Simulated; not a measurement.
# GdPd (CrB type): zero-pressure volume and bulk modulus with PBE + D3(BJ)-ATM, part 3 of 4

What volume and stiffness does PBE + D3(BJ)-ATM with U = 6 eV on Gd 4f give for GdPd (CrB type)?

DFT PBE + D3(BJ)-ATM with U = 6 eV on Gd 4f, scalar-relativistic, plane waves, PAW. Earlier steps stand in the parts before.

### 4 Volume × 0.98 of the new zero

Contents of input.yaml:

```yaml
crystal:
  lattice:
    - [1.8533424808, -5.2609265614, 0.0]
    - [1.8533424808, 5.2609265614, 0.0]
    - [0.0, 0.0, 4.5223210754]
  atoms:
    - { symbol: Gd, position: [0.8613097479, 0.1386902521, 0.25], spin: 7.82 }
    - { symbol: Gd, position: [0.1386902521, 0.8613097479, 0.75], spin: 7.82 }
    - { symbol: Pd, position: [0.5858341873, 0.4141658127, 0.25] }
    - { symbol: Pd, position: [0.4141658127, 0.5858341873, 0.75] }
basis:
  ecutwfc: 420
  ecutrho_ratio: 4
kpoints:
  mp_grid: { grid: [8, 8, 8] }
hamiltonian:
  xc: pbe
  dispersion: d3bjatm
  hubbard:
    sites:
      - { species: Gd, l: f, u_eff: 6.0, starting_ns: start.occupation_matrices }
    ns_hold: { iters: 6 }
scf:
  occupations: { method: gaussian, width: 0.05 }
  lower_state_search: "off"
output:
  forces: true
  stress: true
  eigenvalues: true
  populations: true
magnetization:
  spin_polarized: true
relax:
  f_tol: 0.01
  max_steps: 40
  cell: { stress_tol: 0.1, fix: [volume] }
```

The open shells start from the occupation matrices of the run at the neighbouring geometry (file start.occupation_matrices).

The run is started by

```sh
$ dft run input.yaml --threads 4 --pin off --max-ram 6144MiB --backend cpu --events-out ev --progress --plain --runs-dir out
```

The log of the run:

```text
Warning: RAYON_NUM_THREADS=4 ignored (pool sized by the plan → 4); use --threads N
Gd: projections on atomic orbitals take those of the free atom [Kr 4d10] 4f7 5s2 5p6 5d1 6s2, of charge +0.00 (hamiltonian.pseudopotentials.projection_atoms); the dataset's partial waves leave at most 2.5e-4 of an orbital's norm unspanned inside its sphere
Pd: projections on atomic orbitals take those of the free atom [Ar 3d10] 4s2 4p6 4d10, of charge +0.00 (hamiltonian.pseudopotentials.projection_atoms); the dataset's partial waves leave at most 1.0e-5 of an orbital's norm unspanned inside its sphere
hamiltonian.hubbard.sites[].starting_ns: atoms 0, 1 take their starting occupation matrices from start.occupation_matrices, whose run converged (SHA-256 )
Engine: dft, aarch64-unknown-linux-gnu
Pseudopotentials: kind: paw
Pseudopotential: Gd, paw, valence charge 18, recommended cutoff 420 eV (normal), Gd.paw
Pseudopotential: Pd, paw, valence charge 18, recommended cutoff 420 eV (normal), Pd.paw
Functional definition: PBE
  parameter kappa = 0.804
  parameter beta = 0.06672455060314922
  exchange = pbe_x(kappa = kappa, mu = beta*pi^2/3)
  correlation = pbe_c(beta = beta)
Crystal: 4 atoms, lattice volume = 88.188 Å³
Basis set: ecut = 420 eV, 1709 PW (Γ), exchange–correlation on 80×80×64 points (8 copies of the dense FFT grid, shifted against one another)
Bands: 53, of which v1, the nominal top of the filled ones, is band 36 counted from 1 (35 counted from 0)
Symmetry: 8 space group operations
Space group: Cmcm (ITA 63), of the structure as read, at distance tolerance 4.5e-5 Å
Magnetic group: BNS 63.457 (UNI 555), of the structure as read, at distance tolerance 4.5e-5 Å
k-points: 105 of 512
Non-local potential: Gd, projectors of the file, l = 0: 3, l = 1: 2, l = 2: 2, l = 3: 3
Non-local potential: Pd, projectors of the file, l = 0: 2, l = 1: 2, l = 2: 2, l = 3: 1
PAW form: soft (Blöchl's): semilocal exchange-correlation on the pseudo side does not see the compensation charge
PAW one-centre angular grid: Gd, 590 points (default); XC on 64 Gauss nodes
PAW one-centre angular grid: Pd, 590 points (default); XC on 64 Gauss nodes
Initial density: superposition of atomic densities (chi_scale 0.1, normalization cell, long waves kept (reshape's long-wave potential 0.00 eV rms))
Starting moments: Σ|m| = 15.64 μB on 2 of 4 sites
Initial wavefunctions: pseudopotential atomic-orbital guess
Functional: x = pbe(κ = 0.804, μ = 0.2195149727645171), c = pbe(β = 0.06672455060314922)
SCF iter   1: F=—  HF=-32646.446244 eV  |F-HF|=—  |Δ(HF+E_count)|=         —  Δρ=4.29e-1 (↑3.50e-1 ↓4.29e-1)  dr2=8.98e2  dr2_m=7.75e0  M=8.908 μB ∫|m|=9.457 μB  β_m=0.30  ethr=3.10e-3  ⟨swp⟩=6.1  Hψ=35904  notcnv=0  defer=17
preconditioner: auto → Kerker (q_TF=auto, 2.638 Å⁻¹)  [metal: Δε(μ)=0.001 eV  Ē_g=11.072 eV  σ=0.050 eV  W_gap=0.01  n_scr=26 (ndim 8)  ℏωp=28.5 eV  f_vac=0.000  D(μ)=53.76/eV (n_scr^D=1708)]
spin=Collinear: Kerker preconditioning applied to the charge; magnetization (m = ρ↑ − ρ↓) channel mixes plain (no charge-response kernel on spin).
SCF iter   2: F=—  HF=-32655.177196 eV  |F-HF|=—  |Δ(HF+E_count)|=    8.73e0  Δρ=4.53e-1 (↑4.53e-1 ↓3.14e-1)  dr2=4.66e2  dr2_m=7.44e0  M=7.471 μB ∫|m|=7.517 μB  β_m=0.30  ethr=3.10e-3  ⟨swp⟩=8.4  Hψ=38588  notcnv=0  defer=1091
SCF iter   3: F=—  HF=-32609.913010 eV  |F-HF|=—  |Δ(HF+E_count)|=    4.53e1  Δρ=2.63e-1 (↑2.33e-1 ↓2.63e-1)  dr2=3.02e0  dr2_m=4.91e1  M=14.953 μB ∫|m|=15.182 μB  β_m=1.00  ethr=3.10e-3  ⟨swp⟩=6.0  Hψ=40199  notcnv=0  defer=773
SCF iter   4: F=—  HF=-32602.454197 eV  |F-HF|=—  |Δ(HF+E_count)|=    7.46e0  Δρ=3.38e-2 (↑1.83e-2 ↓3.38e-2)  dr2=1.33e0  dr2_m=1.73e-1  M=14.887 μB ∫|m|=15.120 μB  β_m=1.00  ethr=3.10e-3  ⟨swp⟩=2.4  Hψ=21837  notcnv=0  defer=830
SCF iter   5: F=—  HF=-32608.679532 eV  |F-HF|=—  |Δ(HF+E_count)|=    6.23e0  Δρ=9.96e-3 (↑9.96e-3 ↓9.46e-3)  dr2=3.15e-1  dr2_m=3.87e-4  M=14.794 μB ∫|m|=15.025 μB  β_m=0.30  ethr=1.85e-3  ⟨swp⟩=2.8  Hψ=23419  notcnv=0  defer=835
Mixer restart at iter 5: flushing history
spin-set hold released at iteration 5 (site moments contracting): the magnetisation degrees of freedom join the quasi-Newton model from the next iteration; the mixer history was flushed
SCF iter   6: F=—  HF=-32612.073247 eV  |F-HF|=—  |Δ(HF+E_count)|=    3.39e0  Δρ=6.61e-3 (↑6.61e-3 ↓4.95e-3)  dr2=1.19e-1  dr2_m=1.58e-3  M=14.767 μB ∫|m|=14.985 μB  β_m=0.65  ethr=4.38e-4  ⟨swp⟩=2.3  Hψ=20527  notcnv=0  defer=828
SCF iter   7: F=—  HF=-32615.215520 eV  |F-HF|=—  |Δ(HF+E_count)|=    3.14e0  Δρ=5.92e-3 (↑5.92e-3 ↓3.51e-3)  dr2=5.82e-2  dr2_m=6.25e-3  M=14.696 μB ∫|m|=14.891 μB  β_m=0.65  ethr=1.65e-4  ⟨swp⟩=4.1  Hψ=26411  notcnv=0  defer=852
Mixer restart at iter 7: flushing history
SCF iter   8: F=—  HF=-32615.194611 eV  |F-HF|=—  |Δ(HF+E_count)|=         —  Δρ=1.47e-3 (↑1.47e-3 ↓1.13e-3)  dr2=4.63e-3  dr2_m=7.45e-4  M=14.700 μB ∫|m|=14.886 μB  β_m=0.65  ethr=8.08e-5  ⟨swp⟩=3.5  Hψ=23104  notcnv=0  defer=836
SCF iter   9: F=—  HF=-32615.194272 eV  |F-HF|=—  |Δ(HF+E_count)|=   3.39e-4  Δρ=6.82e-4 (↑6.46e-4 ↓6.82e-4)  dr2=1.63e-3  dr2_m=1.31e-4  M=14.697 μB ∫|m|=14.881 μB  β_m=0.82  ethr=6.43e-6  ⟨swp⟩=1.7  Hψ=15957  notcnv=0  defer=830
SCF iter  10: F=—  HF=-32615.194160 eV  |F-HF|=—  |Δ(HF+E_count)|=   1.13e-4  Δρ=3.57e-4 (↑3.57e-4 ↓3.02e-4)  dr2=4.35e-4  dr2_m=2.44e-6  M=14.694 μB ∫|m|=14.873 μB  β_m=0.79  ethr=2.26e-6  ⟨swp⟩=2.3  Hψ=18490  notcnv=0  defer=830
SCF iter  11: F=—  HF=-32615.194122 eV  |F-HF|=—  |Δ(HF+E_count)|=   3.75e-5  Δρ=1.54e-4 (↑1.54e-4 ↓1.47e-4)  dr2=1.03e-4  dr2_m=1.20e-6  M=14.693 μB ∫|m|=14.872 μB  β_m=0.86  ethr=6.04e-7  ⟨swp⟩=2.1  Hψ=14181  notcnv=0  defer=831
SCF iter  12: F=—  HF=-32615.194115 eV  |F-HF|=—  |Δ(HF+E_count)|=   6.78e-6  Δρ=5.18e-5 (↑4.05e-5 ↓5.18e-5)  dr2=1.32e-5  dr2_m=6.99e-8  M=14.692 μB ∫|m|=14.871 μB  β_m=0.75  ethr=1.43e-7  ⟨swp⟩=2.4  Hψ=15558  notcnv=0  defer=830
SCF iter  13: F=—  HF=-32615.194112 eV  |F-HF|=—  |Δ(HF+E_count)|=   2.84e-6  Δρ=1.60e-5 (↑1.24e-5 ↓1.60e-5)  dr2=1.46e-6  dr2_m=1.10e-8  M=14.691 μB ∫|m|=14.870 μB  β_m=0.78  ethr=1.84e-8  ⟨swp⟩=2.3  Hψ=17129  notcnv=0  defer=830
SCF iter  14: F=—  HF=-32615.194112 eV  |F-HF|=—  |Δ(HF+E_count)|=   2.67e-8  Δρ=6.39e-6 (↑3.83e-6 ↓6.39e-6)  dr2=1.63e-7  dr2_m=2.68e-9  M=14.691 μB ∫|m|=14.870 μB  β_m=0.89  ethr=2.03e-9  ⟨swp⟩=2.0  Hψ=16248  notcnv=0  defer=830
iter 15 did not close the SCF: its close was put off until two iterations running show no level that it waits for move by more than its bar (scf_convergence_deferred on its scf_iter line)
SCF iter  15: F=-32615.194112 eV  HF=-32615.194112 eV  |F-HF|=5.35e-10  |Δ(HF+E_count)|=   1.23e-9  Δρ=1.14e-6 (↑1.11e-6 ↓1.14e-6)  dr2=5.74e-9  dr2_m=1.25e-10  M=14.691 μB ∫|m|=14.870 μB  β_m=0.94  ethr=1.39e-10  ⟨swp⟩=12.8  Hψ=53847  notcnv=0
iter 16 did not close the SCF: its close was put off until two iterations running show no level that it waits for move by more than its bar (scf_convergence_deferred on its scf_iter line)
SCF iter  16: F=-32615.194112 eV  HF=-32615.194112 eV  |F-HF|=2.91e-11  |Δ(HF+E_count)|=   1.45e-9  Δρ=2.81e-7 (↑2.43e-7 ↓2.81e-7)  dr2=2.03e-10  dr2_m=6.55e-12  M=14.691 μB ∫|m|=14.870 μB  β_m=0.97  ethr=7.97e-12  ⟨swp⟩=1.0  Hψ=28171  notcnv=0
SCF iter  17: F=-32615.194112 eV  HF=-32615.194112 eV  |F-HF|=0.00e0  |Δ(HF+E_count)|=  8.00e-11  Δρ=4.61e-8 (↑4.61e-8 ↓4.42e-8)  dr2=5.43e-12  dr2_m=1.25e-13  M=14.691 μB ∫|m|=14.870 μB  ethr=1.00e-12  ⟨swp⟩=1.0  Hψ=25822  notcnv=0
SCF 1 converged in 17 iterations: F = -32615.194112 eV  dr2 = 5.43e-12
relax step   1: F+E_penalty+E_count = -32615.19411243 eV  Δ(F+E_penalty+E_count) = +0.000e0 eV  max|allowed force component| = 4.411e-2 eV/Å  Δτ_max = 0.0000 Å  P = +1.957 GPa  Ω = 88.188 Å³  fix = [volume]  reactions: volume +1.957 GPa  (17 SCF iters, dr2 threshold 1.00e-7 eV, accepted)
[... 18 lines left out ...]
relax step   2: F+E_penalty+E_count = -32615.19338447 eV  Δ(F+E_penalty+E_count) = +7.280e-4 eV  max|allowed force component| = 9.973e-2 eV/Å  Δτ_max = 0.0165 Å  P = +1.786 GPa  Ω = 88.188 Å³  energy of the carried Pulay correction = -4.388e-18 eV  fix = [volume]  (9 SCF iters, dr2 threshold 1.22e-7 eV, rejected (line search))
[... 16 lines left out ...]
relax step   3: F+E_penalty+E_count = -32615.19455905 eV  Δ(F+E_penalty+E_count) = -4.466e-4 eV  max|allowed force component| = 4.234e-3 eV/Å  Δτ_max = 0.0042 Å  P = +1.890 GPa  Ω = 88.188 Å³  energy of the carried Pulay correction = +8.777e-18 eV  fix = [volume]  reactions: volume +1.890 GPa  (11 SCF iters, accepted)
[... 12 lines left out ...]
relax step   4: F+E_penalty+E_count = -32615.19456756 eV  Δ(F+E_penalty+E_count) = -8.508e-6 eV  max|allowed force component| = 4.233e-3 eV/Å  Δτ_max = 0.0000 Å  P = +1.890 GPa  Ω = 88.188 Å³  fix = [volume]  reactions: volume +1.890 GPa  stress off target by 7.32e-2 GPa on what of the cell is left free  SCF on the basis re-selected at this cell (its energy is not comparable with the rows above)  (7 SCF iters)
basis re-selected at this cell: Δ(F+E_penalty+E_count) = -8.508e-6 eV, ΔP = -0.000 GPa vs the last step (what re-selecting the basis moved, of the pressure what is left beyond the Pulay correction that the steps carried, after the strain that the cell walked since its last selection, with what the two solves' SCF thresholds leave and, on support functions, any second-order correction that the steps lacked; it is no measure of the basis error at this ecutwfc). This SCF's stress stands 7.32e-2 GPa from its target on what of the cell is left free (relax.cell.stress_tol is 1.00e-1 GPa) and its largest allowed force component is 4.23e-3 eV/Å (relax.f_tol is 1.00e-2 eV/Å): within both
SCF converged after 7 iterations
Stability not checked: this state was not tested for a lower state beside it, because at the end of the SCF the Hubbard occupations were still held fixed (held_rows; see scf.lower_state_search)
Magnetization: 14.6954 μB (43.3477 up, 28.6523 down)
Absolute magnetization: 14.8735 μB (∫|ρ↑−ρ↓|, with the PAW one-centre terms)
Spin contamination: 0.0280 ħ² per cell (⟨S²⟩ above its minimum at these occupations)
Per-site moments (μB) at R_I (Å): [(7.101022425197552, 1.1941189492850668), (7.101022425197554, 1.1941189492850668), (-0.024784232686827633, 1.1941189492850668), (-0.024784232686827185, 1.1941189492850668)]
Free energy (F): -32615.194568 eV
Harris-Foulkes:  -32615.194568 eV  (|F-HF|=3.64e-12)
Internal energy: -32615.191724 eV  (E = F + TS)
E sigma→0 (E₀):  -32615.193146 eV
Entropy (-TS):   -0.002844 eV (-0.711 meV/atom)
Fermi energy:    16.326883 eV
--- Per-component energies (eV) ---
  E_band       = -398.308816
  E_kinetic    = 1845.816151
  E_local      = -8163.043129  (includes V_loc(G=0)·N_el)
  E_nonlocal   = 1001.529004
  E_hartree    = 3380.036787
  E_xc         = -809.738839
  E_vxc        = -936.609356  (∫ρ·V_xc dr)
  E_hubbard    = 0.147147  (on-site DFT+U / exact-exchange correction)
  E_vhub       = -41.822053  (the Hubbard potential's part of the band-sum identity)
  E_paw        = -20396.003203  (= ΣΔE_a)
  E_vpaw       = -864.253359  (= ΣTr[D̂ρ^β])
  E_aug_tail   = 0.000385  (compensation charges beyond the density's cutoff)
  E_ewald      = -9471.971071
  E_disp       = -1.964954  (pairwise vdW)
  E_smearing   = -0.002844  (= −TS)
  E_closure    = 0.000000  (closes the sum)
  Σ components = -32615.194568   (vs F -32615.194568, Δ=0.00e0)
  E_U(N_0), held occupations = 0.147154382 eV
--- Specified on-site occupations, and those of the state reported ---
  electrons in the specified blocks: 14.0375 specified, 14.0388 found
  site 0 (l=f) ↓: largest change of an orbital's occupation 0.0002; electrons 0.0212 specified, 0.0220 found; spectral distance 0.0003
  site 1 (l=f) ↓: largest change of an orbital's occupation 0.0002; electrons 0.0212 specified, 0.0220 found; spectral distance 0.0003
  site 0 (l=f) ↑: largest change of an orbital's occupation 0.0000; electrons 6.9975 specified, 6.9974 found; spectral distance 0.0001
  site 1 (l=f) ↑: largest change of an orbital's occupation 0.0000; electrons 6.9975 specified, 6.9974 found; spectral distance 0.0001
--- Forces (eV/Å), atoms counted from 1 ---
  atom   1  Gd    -0.00000000     0.00134964     0.00000000
  atom   2  Gd     0.00000000    -0.00134964    -0.00000000
  atom   3  Pd    -0.00000000    -0.00423278    -0.00000000
  atom   4  Pd     0.00000000     0.00423278     0.00000000
  max |Σ_I F_I| component: 8.67e-19 eV/Å
--- Stress (GPa, compression-positive) ---
        1.816769      -0.000000       0.000000
       -0.000000       1.908706      -0.000000
        0.000000      -0.000000       1.944500
  P = ⅓ Tr σ = 1.8900 GPa (18.900 kbar)
--- Band table (eV; the first three rows and the last of 210) ---
  k-point 0 ↑: bands = ["-68.4406", "-68.4315", "-34.2156", "-34.2108", "-34.1738", "-34.1446", "-34.1391", "-34.1329", "-29.1026", "-29.0626", "-6.6722", "-6.5686", "-6.3707", "-6.3267", "-6.3231", "-6.3039", "8.1592", "8.1700", "8.1807", "8.1859", "8.1902", "8.2074", "8.2131", "8.2153", "8.2246", "8.2277", "8.2374", "8.2424", "8.2442", "8.2500", "10.0658", "11.7338", "11.9092", "12.1395", "12.3364", "12.5473", "13.1400", "13.2504", "13.4982", "13.6432", "14.0579", "14.3824", "16.9927", "17.1885", "17.4089", "17.9962", "18.5459", "18.7931", "18.8964", "20.0804", "20.8075", "20.9771", "21.3112"]
[... 3 lines left out ...]
Occupation matrices written to <dir>
--- Relaxed structure (3 steps of the walk, 2 accepted, 1 SCFs on fresh bases) ---
  F+E_penalty+E_count = -32615.19456756 eV   max|allowed force component| = 4.233e-3 eV/Å   (the final SCF, on the basis selected at the relaxed cell)
  cell:  # Å, volume = 88.1880 Å³
    - [1.84954074987503, -5.26463878890243, 0.0]
    - [1.84954074987503, 5.26463878890243, 0.0]
    - [0.0, 0.0, 4.5284213507242965]
  atoms:
    - { symbol: Gd, position: [0.8609112957881232, 0.1390887042118768, 0.25000000000000006] }
    - { symbol: Gd, position: [0.1390887042118768, 0.8609112957881232, 0.75] }
    - { symbol: Pd, position: [0.5859794407717072, 0.41402055922829284, 0.25000000000000006] }
    - { symbol: Pd, position: [0.41402055922829284, 0.5859794407717072, 0.75] }
--- Löwdin populations: 4 sites ---
  site symbol       q [e]    m [muB]
     0     Gd     18.4397     7.3716
     1     Gd     18.4397     7.3716
     2     Pd     17.2568    -0.0405
     3     Pd     17.2568    -0.0405
  spilling = 0.008431 (of n_electrons = 72.000000)
```

Wall time 83 s (4 threads of Arm Neoverse V1, shared host); peak memory 1.2 GiB.

How the relaxation went:

| step | energy from step 1 (meV/atom) | largest force component (eV/Å) | pressure (GPa) | volume (Å³/atom) |
| --- | --- | --- | --- | --- |
| 1 | 0.0 | 0.044 | 1.96 | 22.047 |
| 2 | 0.2 | 0.100 | 1.79 | 22.047 |
| 3 | -0.1 | 0.004 | 1.89 | 22.047 |
| 4 | -0.1 | 0.004 | 1.89 | 22.047 |

Step 1 is the start. Step 2 was tried and not accepted. Step 4 repeats the geometry before it on a plane-wave basis chosen anew for the final cell, which leaves the energy as it was.

This gives: volume 22.047 Å³/atom, pressure 1.89 GPa, metallic, moments in the atoms' spheres Gd 7.10 μB.

(Continued in part 4 of 4.)
